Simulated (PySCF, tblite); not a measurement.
**C₃H₈GeN₂Si: geometry, infrared bands and NMR shifts**

What infrared bands and NMR shifts should C₃H₈GeN₂Si (`C[C@@H]1[SiH2][NH][Ge@@H]1[C]#N`) show?

The runs use tblite 0.8.0 and PySCF 2.14.0, with density-fitted response routines of our own; the level of theory stands in each step. All values are computed, except where a source is named. Atoms are numbered from 0 throughout.

## 1. Starting geometry

15 atoms, charge 0, multiplicity 1; geometry from: force field or distance geometry start.

Bonds of the start (Å): C0–C1 1.51, C1–Si2 1.87, Si2–N3 1.76, N3–Ge4 1.83, Ge4–C5 1.87, C5–N6 1.14, Ge4–C1 1.94, C0–H7 1.12, C0–H8 1.12, C0–H9 1.10, C1–H10 1.10, Si2–H11 1.47, Si2–H12 1.47, N3–H13 1.03, Ge4–H14 1.56.

## 2. Optimising the geometry with GFN2-xTB

The job: settings as JSON, then the geometry in Å.

```
{"job": {"kind": "relax", "xc": "GFN2-xTB", "basis": "xTB"}, "charge": 0, "multiplicity": 1}
C      0.057200     1.579100     0.688600
C     -0.271600     0.721100    -0.507900
Si    -1.651700    -0.509400    -0.249100
N     -0.495000    -1.695500     0.349900
Ge     0.785700    -0.895900    -0.684300
C      2.505400    -0.864400     0.040800
N      3.562700    -0.840300     0.478300
H     -0.759000     1.481600     1.448700
H      0.083400     2.634300     0.321100
H      1.037200     1.357500     1.145100
H     -0.316300     1.257400    -1.462300
H     -2.229200    -0.945000    -1.530300
H     -2.691000    -0.059100     0.694700
H     -0.354200    -1.732900     1.372000
H      0.732000    -1.480800    -2.127100
```

On the command line:

```
OMP_NUM_THREADS=1 python probes_run.py task.json out
```

This one command runs all jobs of the session in turn.

Output:

```text
step      E/eV     max force
  0    -541.81117    1.831
  1    -541.94245    1.959
  2    -541.93782    3.987
  3    -542.03388    0.692
  4    -542.06810    0.737
  5    -542.10922    0.796
  6    -542.13135    0.419
  7    -542.14785    0.312
  8    -542.16319    0.404
  9    -542.17806    0.424
 10    -542.19106    0.317
 11    -542.20252    0.241
 12    -542.21286    0.374
 13    -542.22335    0.376
 14    -542.23621    0.346
 15    -542.25034    0.395
 16    -542.26392    0.506
 17    -542.27819    0.594
 18    -542.29278    0.441
 19    -542.30669    0.526
 20    -542.31082    0.797
 21    -542.30444    1.474
 22    -542.34198    0.417
 23    -542.35417    0.282
 24    -542.38099    1.175
 25    -542.40207    0.334
 26    -542.41569    0.326
 27    -542.43096    0.704
 28    -542.44260    0.220
 29    -542.45025    0.199
 30    -542.46494    0.279
 31    -542.46888    0.252
 32    -542.47565    0.184
 33    -542.48054    0.257
 34    -542.48661    0.254
 35    -542.49238    0.266
 36    -542.49863    0.237
 37    -542.50562    0.366
 38    -542.51263    0.377
 39    -542.51865    0.249
 40    -542.52239    0.174
 41    -542.52541    0.154
 42    -542.52912    0.151
 43    -542.53194    0.210
 44    -542.53396    0.114
 45    -542.53574    0.096
 46    -542.53804    0.174
 47    -542.54094    0.183
 48    -542.54387    0.171
 49    -542.54709    0.169
 50    -542.55100    0.223
 51    -542.55673    0.252
 52    -542.56407    0.262
 53    -542.57038    0.211
 54    -542.57341    0.175
 55    -542.57546    0.181
 56    -542.57739    0.105
 57    -542.57915    0.088
 58    -542.58121    0.127
 59    -542.58387    0.136
 60    -542.58639    0.144
 61    -542.58816    0.109
 62    -542.58955    0.133
 63    -542.59152    0.140
 64    -542.59429    0.256
 65    -542.59841    0.240
 66    -542.60222    0.147
 67    -542.60504    0.278
 68    -542.60655    0.206
 69    -542.60902    0.118
 70    -542.61217    0.173
 71    -542.61402    0.161
 72    -542.61678    0.171
 73    -542.62032    0.261
 74    -542.62503    0.210
 75    -542.62744    0.616
 76    -542.63219    0.122
 77    -542.63378    0.129
 78    -542.63604    0.101
 79    -542.63810    0.115
 80    -542.64108    0.122
 81    -542.64356    0.122
 82    -542.64573    0.103
 83    -542.64771    0.177
 84    -542.64972    0.156
 85    -542.65204    0.118
 86    -542.65436    0.118
 87    -542.65662    0.121
 88    -542.65982    0.152
 89    -542.66487    0.140
 90    -542.66960    0.162
 91    -542.67187    0.242
 92    -542.67340    0.228
 93    -542.67617    0.187
 94    -542.67903    0.143
 95    -542.68354    0.153
 96    -542.68816    0.201
 97    -542.69318    0.209
 98    -542.69662    0.262
 99    -542.69848    0.264
100    -542.70042    0.159
101    -542.70170    0.088
102    -542.70315    0.069
103    -542.70381    0.117
104    -542.70459    0.119
105    -542.70550    0.112
106    -542.70693    0.080
107    -542.70871    0.164
108    -542.71016    0.179
109    -542.71107    0.208
110    -542.71162    0.077
111    -542.71211    0.103
112    -542.71257    0.036
113    -542.71291    0.036
114    -542.71315    0.035
115    -542.71335    0.026
116    -542.71346    0.033
117    -542.71351    0.026
118    -542.71355    0.023
119    -542.71358    0.015
120    -542.71361    0.013
121    -542.71363    0.009
```

Along the way: (not every step is listed) (the energy doesn't fall at every step)

| step | energy from step 0 (eV) | largest force (eV/Å) |
| --- | --- | --- |
| 0 | 0.0000 | 1.8313 |
| 1 | -0.1313 | 1.9593 |
| 2 | -0.1267 | 3.9870 |
| 3 | -0.2227 | 0.6919 |
| 4 | -0.2569 | 0.7372 |
| 5 | -0.2981 | 0.7964 |
| 6 | -0.3202 | 0.4191 |
| 7 | -0.3367 | 0.3122 |
| 8 | -0.3520 | 0.4038 |
| 18 | -0.4816 | 0.4408 |
| 28 | -0.6314 | 0.2202 |
| 38 | -0.7015 | 0.3773 |
| 48 | -0.7327 | 0.1706 |
| 58 | -0.7700 | 0.1275 |
| 68 | -0.7954 | 0.2058 |
| 78 | -0.8249 | 0.1011 |
| 88 | -0.8487 | 0.1522 |
| 98 | -0.8855 | 0.2622 |
| 108 | -0.8990 | 0.1794 |
| 116 | -0.9023 | 0.0332 |
| 117 | -0.9023 | 0.0257 |
| 118 | -0.9024 | 0.0233 |
| 119 | -0.9024 | 0.0150 |
| 120 | -0.9024 | 0.0126 |
| 121 | -0.9025 | 0.0095 |

Close pairs (by a distance rule), those that changed most:

| bond | before (Å) | after (Å) | change (Å) |
| --- | --- | --- | --- |
| Si2–Ge4 | 2.506 | 2.737 | +0.231 |
| Ge4–C5 | 1.867 | 1.939 | +0.072 |
| C1–Ge4 | 1.940 | 2.006 | +0.066 |
| C1–Si2 | 1.867 | 1.930 | +0.063 |
| C0–H7 | 1.120 | 1.090 | -0.030 |
| Ge4–H14 | 1.558 | 1.528 | -0.030 |
| Si2–N3 | 1.762 | 1.732 | -0.029 |
| C0–H8 | 1.118 | 1.091 | -0.027 |

The final coordinates are the input of the step that follows.

## 3. Infrared spectrum with GFN2-xTB

The job: settings as JSON, then the geometry in Å.

```
{"job": {"kind": "ir", "xc": "GFN2-xTB", "basis": "xTB"}, "charge": 0, "multiplicity": 1}
C      0.057759     1.849437     0.396438
C     -0.390310     0.726286    -0.521882
Si    -1.626610    -0.567959     0.201315
N     -0.497314    -1.811030    -0.222973
Ge     0.903600    -0.776883    -0.820379
C      2.383641    -0.877196     0.427662
N      3.243708    -0.918120     1.182834
H     -0.787307     2.492650     0.641138
H      0.828087     2.464628    -0.070337
H      0.462573     1.450303     1.326072
H     -0.737277     1.140940    -1.468673
H     -2.880775    -0.671652    -0.544600
H     -1.843316    -0.392254     1.637780
H     -0.595504    -2.796938    -0.050086
H      1.474632    -1.304224    -2.136222
```

Output:

```text
mode    cm-1     km/mol
  1      44.5      2.03
  2      65.6      4.09
  3     120.4      9.14
  4     211.5      3.82
  5     217.7      0.11
  6     248.5      6.61
  7     298.5      3.17
  8     307.6      8.42
  9     320.7     21.10
 10     407.6     64.87
 11     435.8     41.15
 12     466.5     11.20
 13     506.9     19.74
 14     512.4     12.84
 15     532.9     88.24
 16     597.7     58.41
 17     654.4     25.86
 18     661.1    194.79
 19     707.0    357.02
 20     781.0    193.11
 21     856.7    164.25
 22     984.5      9.83
 23     999.5      6.63
 24    1060.8    133.10
 25    1084.2      9.44
 26    1112.8     10.43
 27    1264.1      8.52
 28    1415.6      1.11
 29    1499.1      3.41
 30    1501.2      3.54
 31    1779.1    537.29
 32    2238.6    491.29
 33    2257.3    248.98
 34    2328.0     43.99
 35    2951.6     43.08
 36    2988.2     39.70
 37    3000.9     45.39
 38    3009.0     21.30
 39    3474.2      4.63
```

Which atoms move in the most intense modes:

| cm⁻¹ | km/mol | atoms |
| --- | --- | --- |
| 661 | 194.8 | H14 65 %, C1 11 % |
| 707 | 357.0 | H11 29 %, H12 25 %, N3 14 %, Si2 13 % |
| 781 | 193.1 | H11 47 %, H12 46 % |
| 857 | 164.2 | N3 48 %, Si2 29 %, H13 18 % |
| 1061 | 133.1 | H13 71 %, N3 25 % |
| 1779 | 537.3 | H14 99 % |
| 2239 | 491.3 | H12 60 %, H11 36 % |
| 2257 | 249.0 | H11 61 %, H12 37 % |

## 4. Shielding tensors: PBE0/pcSseg-1

Same as in step 3 but for these lines:

```diff
@@ -1,2 +1,2 @@
-{"job": {"kind": "ir", "xc": "GFN2-xTB", "basis": "xTB"}, "charge": 0, "multiplicity": 1}
+{"job": {"kind": "nmr", "xc": "PBE0", "basis": "pcSseg-1"}, "charge": 0, "multiplicity": 1}
 C      0.057759     1.849437     0.396438
```

With the program's defaults for keys left out, this is: GIAO PBE0/pcSseg-1 NMR shielding, non-relativistic, gas phase.

Output:

```text
coarse grid: 59384 points
cycle   1  E = -2594.0910665527  dE =  6.021e-02  |g| = 1.073e+00  |ddm| = 3.768e+00
cycle   2  E = -2593.8457715755  dE =  2.453e-01  |g| = 1.491e+00  |ddm| = 1.603e+00
cycle   3  E = -2594.2007398520  dE = -3.550e-01  |g| = 3.788e-01  |ddm| = 1.183e+00
cycle   4  E = -2594.2290722917  dE = -2.833e-02  |g| = 1.165e-01  |ddm| = 2.513e-01
cycle   5  E = -2594.2314337822  dE = -2.361e-03  |g| = 4.089e-02  |ddm| = 9.817e-02
cycle   6  E = -2594.2317922529  dE = -3.585e-04  |g| = 6.478e-03  |ddm| = 3.774e-02
cycle   7  E = -2594.2317995810  dE = -7.328e-06  |g| = 2.282e-03  |ddm| = 8.485e-03
final grid: 123552 points
cycle   8  E = -2594.2317896887  dE =  1.471e-06  |g| = 3.347e-03  |ddm| = 5.867e-03
cycle   9  E = -2594.2317854841  dE =  4.205e-06  |g| = 5.303e-03  |ddm| = 8.187e-03
cycle  10  E = -2594.2317925389  dE = -7.055e-06  |g| = 4.305e-04  |ddm| = 4.935e-03
cycle  11  E = -2594.2317925768  dE = -3.798e-08  |g| = 1.378e-04  |ddm| = 3.674e-04
cycle  12  E = -2594.2317925810  dE = -4.125e-09  |g| = 2.315e-05  |ddm| = 9.624e-05
cycle  13  E = -2594.2317925811  dE = -1.173e-10  |g| = 3.557e-06  |ddm| = 1.987e-05
converged SCF energy = -2594.2317925811

GIAO shielding tensors (ppm)
atom      isotropic    diamagn.    paramagn.     s11        s22        s33       span
  0 C      171.763     244.621     -72.858    163.206    167.446    184.638     21.432
  1 C      156.169     254.658     -98.488    111.094    169.817    187.597     76.502
  2 Si     353.704     879.916    -526.212    309.834    344.099    407.180     97.345
  3 N      240.136     326.514     -86.379    203.533    230.383    286.490     82.957
  4 Ge    1387.739    2756.298   -1368.559   1282.149   1414.668   1466.401    184.252
  5 C       62.712     264.134    -201.421    -53.375    -49.103    290.616    343.991
  6 N      -89.777     338.220    -427.997   -291.667   -271.094    293.429    585.096
  7 H       30.169      28.732       1.437     25.095     27.466     37.947     12.852
  8 H       30.047      29.054       0.992     25.311     27.499     37.330     12.019
  9 H       29.674      30.749      -1.075     25.303     29.220     34.499      9.197
 10 H       29.128      31.612      -2.484     24.901     28.508     33.975      9.074
 11 H       26.251      29.174      -2.923     22.916     23.526     32.312      9.396
 12 H       26.319      29.814      -3.495     23.607     23.823     31.527      7.921
 13 H       31.757      31.952      -0.194     22.804     26.590     45.878     23.075
 14 H       25.605      26.816      -1.211     18.821     20.557     37.437     18.616
```

Run time: 41 s. Hardware: 1 thread of Arm Neoverse V2, shared host; peak memory 0.78 GiB.

Shifts follow as δ = σ(reference) − σ, with reference shieldings (ppm) from runs at the same level and on the same kind of geometry: 1H TMS 31.72, 13C TMS 186.9, 29Si TMS 349.2, 15N NH3 267.7, 73Ge GeMe4 1331. The references are single molecules in the gas phase, so shifts against H2O, NH3, PH3, H3PO4 or CFCl3 are not on the usual liquid scales and can be off by tens of ppm. Atoms listed in one row are averaged.

| atoms | environment | σ (ppm) | δ (ppm) |
| --- | --- | --- | --- |
| C5 | nitrile carbon | 62.7 | 124.2 |
| C1 | sp3 CH bonded to Ge and Si | 156.2 | 30.8 |
| C0 | methyl carbon | 171.8 | 15.2 |
| H14 | hydrogen on a germanium bonded to 2 C, N, in a 4-membered ring | 25.60 | 6.11 |
| H11 | hydrogen on a silicon bonded to C, N, in a 4-membered ring | 26.25 | 5.47 |
| H12 | hydrogen on a silicon bonded to C, N, in a 4-membered ring | 26.32 | 5.40 |
| H10 | hydrogen on an sp3 CH bonded to Ge and Si | 29.13 | 2.59 |
| H7, H8, H9 | hydrogen on a methyl carbon | 29.96 | 1.75 |
| H13 | hydrogen on a nitrogen bonded to Ge, Si, in a 4-membered ring | 31.76 | -0.04 |
| Si2 | silicon bonded to C, N, 2 H, in a 4-membered ring | 353.7 | -4.5 |
| N6 | nitrile nitrogen | -89.8 | 357.5 |
| N3 | nitrogen bonded to Ge, Si, H, in a 4-membered ring | 240.1 | 27.6 |
| Ge4 | germanium bonded to 2 C, N, H, in a 4-membered ring | 1388 | -57 |

Charges from the same density, by scheme (e):

| atoms | Mulliken | IAO | Hirshfeld | ESP fit |
| --- | --- | --- | --- | --- |
| C0 | -0.19 | -0.41 | -0.12 | -0.48 |
| C1 | -0.81 | -0.58 | -0.17 | -0.06 |
| Si2 | 0.81 | 0.90 | 0.37 | 0.57 |
| N3 | -0.84 | -0.90 | -0.34 | -0.79 |
| Ge4 | 0.93 | 0.87 | 0.46 | 0.32 |
| C5 | -0.21 | -0.15 | -0.04 | 0.26 |
| N6 | -0.23 | -0.20 | -0.21 | -0.43 |

Mayer bond orders: C0–C1 1.01, C1–Si2 0.82, Si2–N3 1.02, N3–Ge4 0.86, Ge4–C5 0.74, C5–N6 2.96, Ge4–C1 0.95.

Ring of atoms C1, Si2, N3, Ge4: NICS(0) -5.2, NICS(1) -2.0, NICS(1)zz 2.4 ppm (means of both faces).

Orbitals, density, ELF and potential are computed afterwards from the orbital file.

Frontier orbitals at PBE0/pcSseg-1, with the share of their density that lies nearest to each atom:

| orbital | energy (eV) | lies on |
| --- | --- | --- |
| HOMO | -7.60 | N3 64 %; H12, H13 about 8 % each; H11 7 % |
| LUMO | -1.16 | Ge4 21 %; C5 14 %; N6 13 % |

ELF in a plane through or near 5 of the atoms.

Ten even steps from '0' (0.00) to '9' (1.00):
```
0000000000000000000000000000
0000000000000000000000000000
0000000000000000000000000000
0000000000000000000000000000
0000234321100001210000000000
0001456554300012432132000000
0002466776520036744799600000
0002367425730048427999910000
0001356528831014556999800000
0000135776421224321121000000
0000011222221136641000000000
0000000014675321243100000000
0000000026747717701100000000
0000000169956832257620000000
0000000389985542799850000000
0000000189951014999960000000
0000000002100001788720000000
0000000000000000011000000000
0000000000000000000000000000
0000000000000000000000000000
```
The map spans 10.8 Å across and 10.4 Å up, centred on the molecule. Atoms in the plane (x, y in Å): Si2 (0.8, -1.5), N3 (-0.9, -1.6), C5 (-2.3, 1.1), H7 (2.4, 1.3), H13 (-1.5, -2.4).

log10 of the density (e/Å³) in the same plane.

Values, 10 rows by 14 columns:
```
-4.0 -4.0 -4.0 -4.0 -4.0 -4.0 -4.0 -4.0 -4.0 -4.0 -4.0 -4.0 -4.0 -4.0
-4.0 -4.0 -4.0 -3.5 -3.5 -4.0 -4.0 -3.7 -3.4 -3.5 -4.0 -4.0 -4.0 -4.0
-4.0 -3.2 -1.9 -1.4 -1.5 -2.0 -2.7 -2.1 -1.5 -1.7 -2.4 -3.1 -4.0 -4.0
-4.0 -2.5 -1.1 -0.2 -0.1 -0.8 -1.8 -1.0 -0.1 -0.3 -0.9 -1.9 -3.4 -4.0
-4.0 -2.7 -1.4 -0.4  0.4 -0.2 -1.1 -0.9 -0.1 -0.2 -0.6 -1.7 -3.3 -4.0
-4.0 -3.6 -2.3 -1.5 -0.9 -0.6 -0.8 -0.6 -0.4 -1.1 -2.0 -2.9 -4.0 -4.0
-4.0 -4.0 -3.5 -2.5 -1.0  0.1  0.4  0.0  1.5 -0.7 -1.9 -2.9 -4.0 -4.0
-4.0 -4.0 -4.0 -2.6 -0.9  0.3 -0.3 -0.6 -0.3 -0.5 -1.6 -2.7 -4.0 -4.0
-4.0 -4.0 -4.0 -3.7 -2.4 -2.0 -2.2 -2.2 -1.6 -1.6 -2.3 -3.2 -4.0 -4.0
-4.0 -4.0 -4.0 -4.0 -4.0 -4.0 -4.0 -3.5 -3.1 -3.1 -3.5 -3.9 -4.0 -4.0
```
The map spans 10.8 Å across and 10.4 Å up, centred on the molecule. Atoms in the plane (x, y in Å): Si2 (0.8, -1.5), N3 (-0.9, -1.6), C5 (-2.3, 1.1), H7 (2.4, 1.3), H13 (-1.5, -2.4).

On the surface of density 0.002 e/bohr³ the electrostatic potential runs from -1.78 V near N6 to 1.68 V near Ge4.

## 5. What came out

| quantity | value |
| --- | --- |
| strongest single infrared mode (GFN2-xTB) | 1779 cm⁻¹, 537 km/mol |
| zero-point energy (GFN2-xTB) | 62.8 kcal/mol |
| 13C shifts against TMS (PBE0/pcSseg-1) | 124.2, 30.8, 15.2 ppm |
| 1H shifts against TMS (PBE0/pcSseg-1, means over atoms taken as alike) | 6.11, 5.47, 5.40, 2.59, 1.75, -0.04 ppm |
| 29Si shifts against TMS (PBE0/pcSseg-1) | -4.5 ppm |
| 15N shifts against NH3 (PBE0/pcSseg-1) | 357.5, 27.6 ppm |
| 73Ge shifts against GeMe4 (PBE0/pcSseg-1) | -57 ppm |
| surface potential, least and greatest | -1.78 V and 1.68 V |

In words: Over 121 steps the energy fell by 0.902 eV; of the close pairs, Si2–Ge4 changed most, 2.506 to 2.737 Å. No mode is imaginary among the 39: a minimum at this level. The strongest single mode, at 1779 cm⁻¹, moves mainly H14. Unscaled tight-binding wavenumbers are off by several per cent, some by more. Its intensities can rank the bands wrongly. C5 (nitrile carbon) lies farthest downfield among carbon, at 124.2 ppm; this is the usual window of a C≡N carbon, which has no attached hydrogen. At PBE0/pcSseg-1: The largest span, 585 ppm, is at N6, where the paramagnetic term is -428 ppm. By nearest atom (PBE0/pcSseg-1), the HOMO sits on N3 64 %; H12, H13 about 8 % each and the LUMO on Ge4 21 %; C5 14 %. Spin-orbit coupling is left out, which matters for shieldings and couplings at and beside the heavy atoms.
